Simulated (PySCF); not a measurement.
# SnCl2 (SMILES [Cl][Sn][Cl]): MP2/STO-3G

Aim: the energy change on altering one bond length of SnCl2 at MP2/STO-3G, from 2 runs. The job is set up through a Python script.

The calculation is run with PySCF 2.14.0.

12 further runs of the same task are left out: 3 that didn't finish, 9 set aside as unsound or not needed.

## (1) The system as given

The species is SnCl2 (3 atoms), meant as a singlet with charge 0. SMILES: `[Cl][Sn][Cl]`. The shape is that of a PBE0-D4/def2-TZVP optimisation.

Bond lengths: Cl1–Sn2 2.363 Å, Sn2–Cl3 2.363 Å. Angles: Cl1–Sn2–Cl3 98.4°.

## (2) A single-point energy at MP2/STO-3G

The input, calc.py:

```python
from pyscf import gto, scf, mp

mol = gto.M(
    atom='Cl 1.154200 1.220700 0.756000; Sn -0.796900 0.518900 -0.376600; Cl -0.368200 -1.804500 -0.392600',
    max_memory=1860,
    basis='sto-3g',
    spin=0,
    verbose=3,
)

calc0 = scf.RHF(mol)
calc0.conv_tol = 1e-10
calc0.kernel()
if not calc0.converged:
    calc0 = calc0.newton().run(calc0.mo_coeff, calc0.mo_occ)

pt = mp.MP2(calc0, frozen=28).run()
etot = pt.e_tot
print('E = %.10f Eh' % etot)
```

On the command line:

```
$ OMP_NUM_THREADS=1 python calc.py
```

The program printed:

```text
converged SCF energy = -6872.58802421055
E(RMP2) = -6872.61949390515  E_corr = -0.0314696945942558
E(SCS-RMP2) = -6872.62235955455  E_corr = -0.0343353439975708
E = -6872.6194939051 Eh
```

It took 0.5 s on 1 thread of AMD EPYC 9R45 (Zen 5), shared host; peak memory 0.12 GiB.

## (3) The distorted shape, same level

The input, run.py:

```python
from pyscf import gto, scf, mp

mol = gto.Mole()
mol.atom = '''
Cl       0.811242       3.079407       0.768800
Sn      -1.139858       2.377607      -0.363800
Cl      -0.368200      -1.804500      -0.392600
'''
mol.max_memory = 1860
mol.charge = 0
mol.basis = 'sto-3g'
mol.verbose = 4
mol.build()

calc0 = scf.RHF(mol)
calc0.conv_tol = 1e-10
calc0.kernel()
if not calc0.converged:
    calc0 = calc0.newton().run(calc0.mo_coeff, calc0.mo_occ)

pt = mp.MP2(calc0, frozen=28).run()
e_final = pt.e_tot
print('E = %.10f Eh' % e_final)
```

On the command line:

```
$ OMP_NUM_THREADS=1 python run.py
```

The program printed:

```text
PySCF version 2.14.0

[INPUT] num. atoms = 3
[INPUT] num. electrons = 84
[INPUT] charge = 0
[INPUT] spin (= nelec alpha-beta = 2S) = 0
[INPUT] symmetry False subgroup None
[INPUT] Mole.unit = angstrom
[INPUT] Symbol           X                Y                Z      unit          X                Y                Z       unit  Magmom
[INPUT]  1 Cl     0.811242000000   3.079407000000   0.768800000000 AA    1.533025200744   5.819235856069   1.452821444566 Bohr   0.0
[INPUT]  2 Sn    -1.139858000000   2.377607000000  -0.363800000000 AA   -2.154019440894   4.493026061849  -0.687482364117 Bohr   0.0
[INPUT]  3 Cl    -0.368200000000  -1.804500000000  -0.392600000000 AA   -0.695797159065  -3.410010791778  -0.741906476504 Bohr   0.0

nuclear repulsion = 325.802264207973
number of shells = 21
number of NR pGTOs = 135
number of NR cGTOs = 45
basis = sto-3g
ecp = {}

******** <class 'pyscf.scf.hf.RHF'> ********
method = RHF
initial guess = minao
damping factor = 0
level_shift factor = 0
DIIS = <class 'pyscf.scf.diis.CDIIS'>
diis_start_cycle = 1
diis_space = 8
diis_damp = 0
SCF conv_tol = 1e-10
SCF conv_tol_grad = None
SCF max_cycles = 50
direct_scf = True
direct_scf_tol = 1e-13
Set gradient conv threshold to 1e-05
Initial guess from minao.
init E= -6854.36423974272
  HOMO = -0.596606937606189  LUMO = -0.34699761654517  gap/eV = 6.79222
cycle= 1 E= -6872.34395744539  delta_E=  -18  |g|= 0.22  |ddm|= 1.93
  HOMO = -0.0727472503772528  LUMO = -0.0378572661858765  gap/eV = 0.94940
cycle= 2 E= -6872.37705779667  delta_E= -0.0331  |g|= 0.0449  |ddm|=    1
  HOMO = -0.132245116654129  LUMO = 0.0121132810758025  gap/eV = 3.92819
cycle= 3 E= -6872.37959900172  delta_E= -0.00254  |g|= 0.0101  |ddm|= 0.242
  HOMO = -0.148752923570138  LUMO = 0.0153548041457658  gap/eV = 4.46560
cycle= 4 E= -6872.37980992247  delta_E= -0.000211  |g|= 0.00449  |ddm|= 0.0584
  HOMO = -0.146900968433988  LUMO = 0.014690829001154  gap/eV = 4.39714
cycle= 5 E= -6872.37988408177  delta_E= -7.42e-05  |g|= 0.00145  |ddm|= 0.0482
  HOMO = -0.148049344171709  LUMO = 0.015176998641128  gap/eV = 4.44162
cycle= 6 E= -6872.3798932437  delta_E= -9.16e-06  |g|= 0.000501  |ddm|= 0.0178
  HOMO = -0.147812150662857  LUMO = 0.0150702633787652  gap/eV = 4.43226
cycle= 7 E= -6872.37989433013  delta_E= -1.09e-06  |g|= 0.000146  |ddm|= 0.00675
  HOMO = -0.147811899896583  LUMO = 0.0150601108013849  gap/eV = 4.43197
cycle= 8 E= -6872.379894414  delta_E= -8.39e-08  |g|= 3.14e-05  |ddm|= 0.00194
  HOMO = -0.147831385259035  LUMO = 0.0150705127065966  gap/eV = 4.43279
cycle= 9 E= -6872.37989441698  delta_E= -2.98e-09  |g|= 4.54e-06  |ddm|= 0.000412
  HOMO = -0.14783023352263  LUMO = 0.0150698447622986  gap/eV = 4.43274
cycle= 10 E= -6872.37989441701  delta_E= -3.27e-11  |g|= 1.2e-06  |ddm|= 3.64e-05
  HOMO = -0.1478299762591  LUMO = 0.0150698447783496  gap/eV = 4.43273
Extra cycle  E= -6872.37989441704  delta_E= -3.09e-11  |g|= 6.54e-07  |ddm|= 9.19e-06
converged SCF energy = -6872.37989441704

******** <class 'pyscf.mp.mp2.RMP2'> ********
nocc = 14, nmo = 17
frozen orbitals 28
E(RMP2) = -6872.43221396317  E_corr = -0.0523195461260265
E(SCS-RMP2) = -6872.43933602549  E_corr = -0.0594416084474179
E_corr(same-spin) = -0.00385597719670835
E_corr(oppo-spin) = -0.0484635689293181
E = -6872.4322139632 Eh
```

Run time: 0.48 s. Hardware: 1 thread of AMD EPYC 9R45 (Zen 5), shared host; peak memory 0.12 GiB.

## (4) Summary of results

Level: MP2/STO-3G, 28 core orbitals frozen.

```
                                                           quantity           value
                                          first shape: total energy  -6872.61949 Eh
                  first shape: dipole moment (Hartree–Fock density)          3.75 D
                   first shape: HOMO energy (Hartree–Fock orbitals)        -7.10 eV
                   first shape: LUMO energy (Hartree–Fock orbitals)         2.76 eV
                 first shape: HOMO–LUMO gap (Hartree–Fock orbitals)         9.86 eV
          first shape: correlation energy (28 core orbitals frozen)       -31.5 mEh
                                      distorted shape: total energy  -6872.43221 Eh
              distorted shape: dipole moment (Hartree–Fock density)         13.56 D
               distorted shape: HOMO energy (Hartree–Fock orbitals)        -4.02 eV
               distorted shape: LUMO energy (Hartree–Fock orbitals)         0.41 eV
             distorted shape: HOMO–LUMO gap (Hartree–Fock orbitals)         4.43 eV
      distorted shape: correlation energy (28 core orbitals frozen)       -52.3 mEh
energy change with the Sn2–Cl3 bond stretched from 2.363 to 4.253 Å        5.096 eV
```

**Reading.** One bond (distorted shape) is far stretched, which a spin-restricted single reference describes badly; perturbation theory on it can break down and give far too much correlation. With the Sn2–Cl3 bond stretched from 2.363 to 4.253 Å the energy rises by 5.10 eV (492 kJ/mol). The first shape isn't relaxed at this level, so the change isn't measured from a minimum. A restricted reference can't describe the breaking bond well at this length. The minimal basis adds a large error of its own. Mulliken charges (first shape) of the mean-field density run from -0.46 on Cl1 to +0.92 on Sn2; they depend strongly on the basis. Relativity is left out (first shape) although the molecule holds a heavy atom. Relativity is left out (distorted shape) although the molecule holds a heavy atom.
